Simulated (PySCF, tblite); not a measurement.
# C3H3FSe: geometry, infrared bands, NMR shifts and spin-spin couplings

What infrared bands, NMR shifts and spin-spin couplings should C3H3FSe (`FC1=C[Se]C1`) show?

Programs: tblite 0.8.0 and PySCF 2.14.0, with density-fitted response routines of our own. Each step states its level of theory. These are calculated values for one molecule in the gas phase, unless marked as measured. Atoms are numbered from 0 throughout.

## Step 1: Starting geometry

8 atoms, charge 0, multiplicity 1; geometry from: force field or distance geometry start.

Bonds of the start (Å): F0–C1 1.37, C1–C2 1.39, C2–Se3 1.95, Se3–C4 1.82, C4–C1 1.49, C2–H5 1.08, C4–H6 1.10, C4–H7 1.11.

## Step 2: Geometry optimisation with GFN2-xTB

The job: settings as JSON, then the geometry in Å.

```
{"job": {"kind": "relax", "xc": "GFN2-xTB", "basis": "xTB"}, "charge": 0, "multiplicity": 1}
F      1.556000    -0.885200    -1.094300
C      0.614300    -0.210300    -0.371400
C      0.654600     0.998400     0.309100
Se    -1.176600     0.954700     0.973400
C     -0.790900    -0.539500     0.012500
H      1.417600     1.749000     0.418000
H     -0.840200    -1.454000     0.622000
H     -1.425800    -0.603600    -0.893800
```

Command:

```bash
$ OMP_NUM_THREADS=1 python probes_run.py task.json out
```

This one command runs all jobs of the session in turn.

The log of the run:

```text
step      E/eV     max force
  0    -429.30793    4.571
  1    -429.68292    1.878
  2    -429.81059    0.867
  3    -429.86591    0.523
  4    -429.88913    0.608
  5    -429.90940    0.366
  6    -429.91864    0.348
  7    -429.92401    0.225
  8    -429.92634    0.149
  9    -429.92749    0.103
 10    -429.92801    0.076
 11    -429.92829    0.042
 12    -429.92844    0.038
 13    -429.92855    0.028
 14    -429.92864    0.029
 15    -429.92869    0.017
 16    -429.92870    0.007
```

The steps of the relaxation:

```
step  energy from step 0 (eV)  largest force (eV/Å)
   0                   0.0000                4.5714
   1                  -0.3750                1.8784
   2                  -0.5027                0.8671
   3                  -0.5580                0.5225
   4                  -0.5812                0.6081
   5                  -0.6015                0.3660
   6                  -0.6107                0.3478
   7                  -0.6161                0.2250
   8                  -0.6184                0.1487
   9                  -0.6196                0.1027
  10                  -0.6201                0.0756
  11                  -0.6204                0.0416
  12                  -0.6205                0.0384
  13                  -0.6206                0.0277
  14                  -0.6207                0.0295
  15                  -0.6208                0.0174
  16                  -0.6208                0.0073
```

Close pairs (by a distance rule), those that changed most:

```csv
bond,before (Å),after (Å),change (Å)
Se3–C4,1.818,1.994,+0.176
C1–C2,1.388,1.328,-0.060
C2–Se3,1.948,1.919,-0.029
F0–C1,1.366,1.338,-0.027
C4–H7,1.108,1.088,-0.020
C4–H6,1.100,1.088,-0.012
C1–C4,1.493,1.490,-0.004
C2–H5,1.076,1.072,-0.003
```

The final coordinates are the input of the step that follows.

## Step 3: Infrared spectrum with GFN2-xTB

The job: settings as JSON, then the geometry in Å.

```
{"job": {"kind": "ir", "xc": "GFN2-xTB", "basis": "xTB"}, "charge": 0, "multiplicity": 1}
F      1.485106    -0.817679    -1.030889
C      0.582470    -0.143806    -0.308370
C      0.686797     1.030460     0.303272
Se    -1.100621     1.044529     1.001847
C     -0.801278    -0.627527    -0.042031
H      1.473934     1.752284     0.399883
H     -0.871864    -1.526290     0.567822
H     -1.445488    -0.702558    -0.916099
```

The log of the run:

```text
mode    cm-1     km/mol
  1     206.2      6.39
  2     353.7      6.84
  3     400.9      0.10
  4     401.4     11.24
  5     589.0     19.94
  6     666.9      6.43
  7     713.2     38.30
  8     798.6      1.10
  9     915.1     52.70
 10     996.3      0.01
 11    1028.5     73.89
 12    1066.0      9.00
 13    1253.3    120.27
 14    1386.7     11.93
 15    1668.5     72.24
 16    2994.0      5.39
 17    2994.6      5.07
 18    3141.1      8.38
```

The strongest bands and the atoms that carry them (share of the mass-weighted mode):

```
cm⁻¹  km/mol                                atoms
 401    11.2  Se3 38 %, F0 34 %, C1 13 %, C4 11 %
 589    19.9                     C4 54 %, C2 13 %
 713    38.3   H5 51 %, C2 17 %, H6 11 %, H7 11 %
 915    52.7            C4 38 %, C2 26 %, F0 18 %
1028    73.9                     H5 65 %, C2 19 %
1253   120.3                     C1 66 %, C4 16 %
1387    11.9            H6 44 %, H7 44 %, C4 11 %
1668    72.2                     C1 59 %, C2 36 %
```

## Step 4: Shielding tensors: PBE0/pcSseg-1

Settings changed since step 3:

```diff
@@ -1,2 +1,2 @@
-{"job": {"kind": "ir", "xc": "GFN2-xTB", "basis": "xTB"}, "charge": 0, "multiplicity": 1}
+{"job": {"kind": "nmr", "xc": "PBE0", "basis": "pcSseg-1"}, "charge": 0, "multiplicity": 1}
 F      1.485106    -0.817679    -1.030889
```

With the program's defaults for keys left out, this is: GIAO PBE0/pcSseg-1 NMR shielding, non-relativistic, gas phase.

The log of the run:

```text
coarse grid: 35592 points
cycle   1  E = -2616.6258721633  dE = -2.474e-01  |g| = 7.690e-01  |ddm| = 2.863e+00
cycle   2  E = -2616.6076630087  dE =  1.821e-02  |g| = 6.714e-01  |ddm| = 6.672e-01
cycle   3  E = -2616.6576847129  dE = -5.002e-02  |g| = 2.014e-01  |ddm| = 5.087e-01
cycle   4  E = -2616.6647300514  dE = -7.045e-03  |g| = 5.416e-02  |ddm| = 1.529e-01
cycle   5  E = -2616.6652388796  dE = -5.088e-04  |g| = 1.928e-02  |ddm| = 5.578e-02
cycle   6  E = -2616.6653304403  dE = -9.156e-05  |g| = 2.639e-03  |ddm| = 1.943e-02
cycle   7  E = -2616.6653313997  dE = -9.594e-07  |g| = 1.100e-03  |ddm| = 2.918e-03
final grid: 74424 points
cycle   8  E = -2616.6653126150  dE =  3.652e-07  |g| = 1.722e-03  |ddm| = 2.701e-03
cycle   9  E = -2616.6653116393  dE =  9.757e-07  |g| = 2.711e-03  |ddm| = 3.674e-03
cycle  10  E = -2616.6653133138  dE = -1.675e-06  |g| = 1.378e-04  |ddm| = 2.200e-03
cycle  11  E = -2616.6653133181  dE = -4.261e-09  |g| = 2.262e-05  |ddm| = 1.225e-04
cycle  12  E = -2616.6653133181  dE = -7.549e-11  |g| = 2.792e-06  |ddm| = 1.798e-05
converged SCF energy = -2616.6653133181

GIAO shielding tensors (ppm)
atom      isotropic    diamagn.    paramagn.     s11        s22        s33       span
  0 F      233.994     472.496    -238.503    106.239    251.712    344.029    237.790
  1 C       42.803     247.970    -205.168    -37.307     79.199     86.515    123.822
  2 C       68.219     255.452    -187.233    -12.231     96.333    120.555    132.786
  3 Se    1510.833    2997.318   -1486.485    574.595   1974.058   1983.845   1409.250
  4 C      145.853     249.601    -103.748    126.330    141.656    169.573     43.244
  5 H       25.869      30.587      -4.718     23.089     24.121     30.397      7.309
  6 H       27.748      28.181      -0.433     23.076     25.861     34.308     11.232
  7 H       27.749      28.177      -0.428     23.077     25.861     34.309     11.233
```

Run time: 17 s. Hardware: 1 thread of Arm Neoverse N1, shared host; peak memory 0.57 GiB.

Shifts follow as δ = σ(reference) − σ, with reference shieldings (ppm) from runs at the same level and on the same kind of geometry: ¹H TMS 31.72, ¹³C TMS 186.9, ¹⁹F CFCl3 170.9, ⁷⁷Se Me2Se 1758. The references are single molecules in the gas phase, so shifts against H2O, NH3, PH3, H3PO4 or CFCl3 are not on the usual liquid scales and can be off by tens of ppm. Atoms listed in one row are averaged.

| atoms | environment | σ (ppm) | δ (ppm) |
| --- | --- | --- | --- |
| C1 | fully substituted alkene carbon | 42.8 | 144.1 |
| C2 | alkene CH | 68.2 | 118.7 |
| C4 | allylic sp3 CH2 bonded to Se | 145.9 | 41.1 |
| H5 | hydrogen on an alkene CH | 25.87 | 5.85 |
| H6, H7 | hydrogen on an allylic sp3 CH2 bonded to Se | 27.75 | 3.97 |
| F0 | vinylic fluorine | 234.0 | -63.0 |
| Se3 | selenium bonded to 2 C, in a 4-membered ring | 1511 | 247 |

Charges from the same density, by scheme (e):

| atoms | Mulliken | IAO | Hirshfeld | ESP fit |
| --- | --- | --- | --- | --- |
| F0 | -0.25 | -0.25 | -0.08 | -0.14 |
| C1 | 0.23 | 0.27 | 0.06 | 0.25 |
| C2 | -0.18 | -0.34 | -0.11 | -0.44 |
| Se3 | -0.05 | 0.19 | 0.05 | 0.00 |
| C4 | -0.22 | -0.38 | -0.09 | -0.34 |

Mayer bond orders: F0–C1 0.99, C1–C2 1.72, C2–Se3 1.01, Se3–C4 1.00, C4–C1 1.03.

Ring of atoms C1, C2, Se3, C4: NICS(0) -11.3, NICS(1) -3.4, NICS(1)zz -1.9 ppm (means of both faces).

## Step 5: J couplings: B3LYP/pcSseg-1+pcJ-1

Settings changed since step 4:

```diff
@@ -1,2 +1,2 @@
-{"job": {"kind": "nmr", "xc": "PBE0", "basis": "pcSseg-1"}, "charge": 0, "multiplicity": 1}
+{"job": {"kind": "j", "xc": "B3LYP", "basis": "pcJ-1"}, "charge": 0, "multiplicity": 1}
 F      1.485106    -0.817679    -1.030889
```

Level: B3LYP/pcJ-1 Se:pcSseg-1 indirect spin-spin coupling, non-relativistic, gas phase.

The log of the run:

```text
coarse grid: 35592 points
cycle   1  E = -2617.2024058425  dE = -2.874e-01  |g| = 8.306e-01  |ddm| = 2.740e+00
cycle   2  E = -2617.1692833627  dE =  3.312e-02  |g| = 7.885e-01  |ddm| = 7.768e-01
cycle   3  E = -2617.2393288479  dE = -7.005e-02  |g| = 2.310e-01  |ddm| = 6.005e-01
cycle   4  E = -2617.2484745219  dE = -9.146e-03  |g| = 6.276e-02  |ddm| = 1.777e-01
cycle   5  E = -2617.2491367546  dE = -6.622e-04  |g| = 2.657e-02  |ddm| = 6.471e-02
cycle   6  E = -2617.2493108713  dE = -1.741e-04  |g| = 2.862e-03  |ddm| = 2.523e-02
cycle   7  E = -2617.2493118903  dE = -1.019e-06  |g| = 1.243e-03  |ddm| = 3.215e-03
final grid: 74424 points
cycle   8  E = -2617.2492816358  dE =  4.710e-07  |g| = 1.946e-03  |ddm| = 2.827e-03
cycle   9  E = -2617.2492802870  dE =  1.349e-06  |g| = 3.139e-03  |ddm| = 4.007e-03
cycle  10  E = -2617.2492824997  dE = -2.213e-06  |g| = 2.219e-04  |ddm| = 2.447e-03
cycle  11  E = -2617.2492825108  dE = -1.113e-08  |g| = 3.031e-05  |ddm| = 1.931e-04
cycle  12  E = -2617.2492825110  dE = -2.151e-10  |g| = 1.043e-05  |ddm| = 3.582e-05
converged SCF energy = -2617.2492825110

Indirect spin-spin couplings (Hz)
  i      j    bonds     total        FC       PSO       DSO        SD
  0 F    1 C    1   -402.136  -384.272   -15.597     0.980    -3.246
  0 F    2 C    2     -2.725    14.824   -29.252    -0.145    11.847
  0 F    4 C    2     17.848    18.451    -3.205    -0.033     2.635
  0 F    5 H    3     -5.011    -0.242    -3.424    -0.702    -0.643
  0 F    6 H    3     -3.686    -5.873     2.112    -0.491     0.567
  0 F    7 H    3     -3.689    -5.877     2.112    -0.492     0.568
  1 C    2 C    1     93.289    97.395    -9.144     0.394     4.644
  1 C    4 C    1     51.739    52.229    -1.542     0.383     0.670
  1 C    5 H    2     -2.216    -1.140    -0.768    -0.293    -0.015
  1 C    6 H    2     -8.528    -8.980     0.166     0.141     0.145
  1 C    7 H    2     -8.527    -8.979     0.166     0.141     0.145
  2 C    4 C    2      2.309     2.331    -0.088     0.069    -0.003
  2 C    5 H    1    202.037   200.940    -0.671     1.200     0.568
  2 C    6 H    3      6.231     6.277     0.330    -0.332    -0.043
  2 C    7 H    3      6.234     6.281     0.330    -0.333    -0.043
  4 C    5 H    3      9.314     9.373     0.519    -0.559    -0.020
  4 C    6 H    1    158.373   156.486     0.270     1.186     0.430
  4 C    7 H    1    158.366   156.479     0.270     1.186     0.430
  5 H    6 H    4     -1.339    -1.047     1.883    -2.175    -0.000
  5 H    7 H    4     -1.337    -1.046     1.884    -2.175    -0.000
  6 H    7 H    2    -13.726   -14.994     2.733    -1.785     0.321
```

Run time: 52 s. Hardware: 1 thread of Arm Neoverse N1, shared host; peak memory 0.79 GiB.

A choice of the couplings up to four bonds, sorted by the number of bonds, with means over like pairs; isotopes 13C, 19F, 1H:

```
 pair  bonds  J (Hz)  Fermi contact (Hz)  dihedral (°)
F0–C1      1  -402.1              -384.3             –
C2–H5      1   202.0               200.9             –
C4–H6      1   158.4               156.5             –
C1–C2      1    93.3                97.4             –
C1–C4      1    51.7                52.2             –
F0–C4      2    17.8                18.5             –
H6–H7      2   -13.7               -15.0             –
C1–H6      2    -8.5                -9.0             –
F0–C2      2    -2.7                14.8             –
C2–C4      2     2.3                 2.3             –
C1–H5      2    -2.2                -1.1             –
C4–H5      3     9.3                 9.4             –
C2–H6      3     6.2                 6.3             –
F0–H5      3    -5.0                -0.2             0
F0–H6      3    -3.7                -5.9            66
H5–H6      4    -1.3                -1.0             –
```

The response was solved for the nuclei of C, F, H alone, so couplings that need other nuclei can be missing.

Joined with the shifts from before (PBE0/pcSseg-1, unscaled), the couplings predict the line list below for 300 MHz.

¹H NMR δ 5.85 (dt, J = 5.0, 1.3 Hz, 1H), 3.97 (dd, J = 3.7, 1.3 Hz, 2H). The letters are first-order; like nuclei with unlike couplings give more lines.

## Step 6: Outcome

| quantity | value |
| --- | --- |
| strongest single infrared mode (GFN2-xTB) | 1253 cm⁻¹, 120 km/mol |
| zero-point energy (GFN2-xTB) | 30.8 kcal/mol |
| ¹³C shifts against TMS (PBE0/pcSseg-1) | 144.1, 118.7, 41.1 ppm |
| ¹H shifts against TMS (PBE0/pcSseg-1, means over atoms taken as alike) | 5.85, 3.97 ppm |
| ¹⁹F shifts against CFCl3 (PBE0/pcSseg-1) | -63.0 ppm |
| ⁷⁷Se shifts against Me2Se (PBE0/pcSseg-1) | 247 ppm |
| largest coupling of the table (B3LYP/pcSseg-1+pcJ-1) | ¹J(F,C) F0–C1, -402.1 Hz |

In words: Relaxing lowered the energy by 0.621 eV in 16 steps; the close pair that moved most is Se3–C4, from 1.818 to 1.994 Å. All 18 modes are real, so the xTB geometry is a minimum. The strongest single mode, at 1253 cm⁻¹, moves mainly C1. GFN2-xTB is a fitted tight-binding method: band positions and strengths are rough. Its intensities can rank the bands wrongly. The most deshielded hydrogen is H5 (hydrogen on an alkene CH), at 5.85 ppm: a vinylic proton, deshielded by the sp2 carbon and the C=C anisotropy. At PBE0/pcSseg-1: Shielding is most anisotropic at Se3 (span 1409 ppm, paramagnetic term -1486 ppm). Of the pairs tabulated at B3LYP/pcSseg-1+pcJ-1, F0–C1 couples most strongly (-402.1 Hz; Fermi contact -384.3 Hz). Spin-orbit coupling is left out, which matters for shieldings and couplings at and beside the heavy atoms.
